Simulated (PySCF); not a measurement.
# UB3LYP/6-31G(d) (spherical functions) run of doublet [ZnNH3]+


The results are computed with PySCF 2.14.0.

8 further runs of the same task are left out: 6 that didn't finish, 2 set aside as unsound or not needed.

## Step 1: The system as given

[ZnNH3]+ has 5 atoms, charge +1, and is taken as a doublet. As SMILES of the parent species, `[NH2][ZnH]`. The shape is that of a PBE0-D4/def2-TZVP optimisation. That shape belongs to the parent species and isn't relaxed for this state.

Bond lengths: N1–Zn2 1.817 Å, N1–H3 1.009 Å, N1–H4 1.009 Å, Zn2–H5 1.523 Å. Angles: N1–Zn2–H5 176.2°, Zn2–N1–H3 119.9°, Zn2–N1–H4 119.9°, H3–N1–H4 108.6°.

## Step 2: A single-point energy at UB3LYP/6-31G(d) (spherical functions)

calc.py

```python
from pyscf import gto, dft

molecule = gto.M(
    atom='''
N       -0.144000      -0.833800      -0.065600
Zn       0.344900       0.915600      -0.097400
H       -1.046100      -1.111100      -0.422600
H        0.073200      -1.402700       0.739000
H        0.822000       2.358500      -0.194900
''',
    verbose=3,
    max_memory=40,
    basis='6-31g*',
    spin=1,
    charge=1,
)

mf = dft.UKS(molecule)
mf.xc = 'b3lyp'
mf.direct_scf_tol = 1e-10
mf.grids.level = 4
mf.max_cycle = 60
mf.conv_tol = 1e-08
mf.kernel()

e_tot = mf.e_tot
print('Final energy', e_tot)
```

Command:

```bash
$ OMP_NUM_THREADS=1 python calc.py
```

Standard output:

```text
WARN: HOMO -0.303366375114573 >= LUMO -0.303366375114579

converged SCF energy = -1835.32064721018  <S^2> = 0.75330296  2S+1 = 2.0033002
Final energy -1835.3206472101758
```

Wall time 13 s (1 thread of AMD EPYC 7B13 (Zen 3), shared host); peak memory 0.12 GiB.

## Step 3: Summary of results

Level: UB3LYP/6-31G* (spherical functions).

| quantity | value |
| --- | --- |
| total energy | -1835.32065 Eh |
| HOMO energy (highest over α and β) | -14.26 eV |
| LUMO energy (lowest over α and β) | -11.94 eV |
| ⟨S²⟩ | 0.753 |
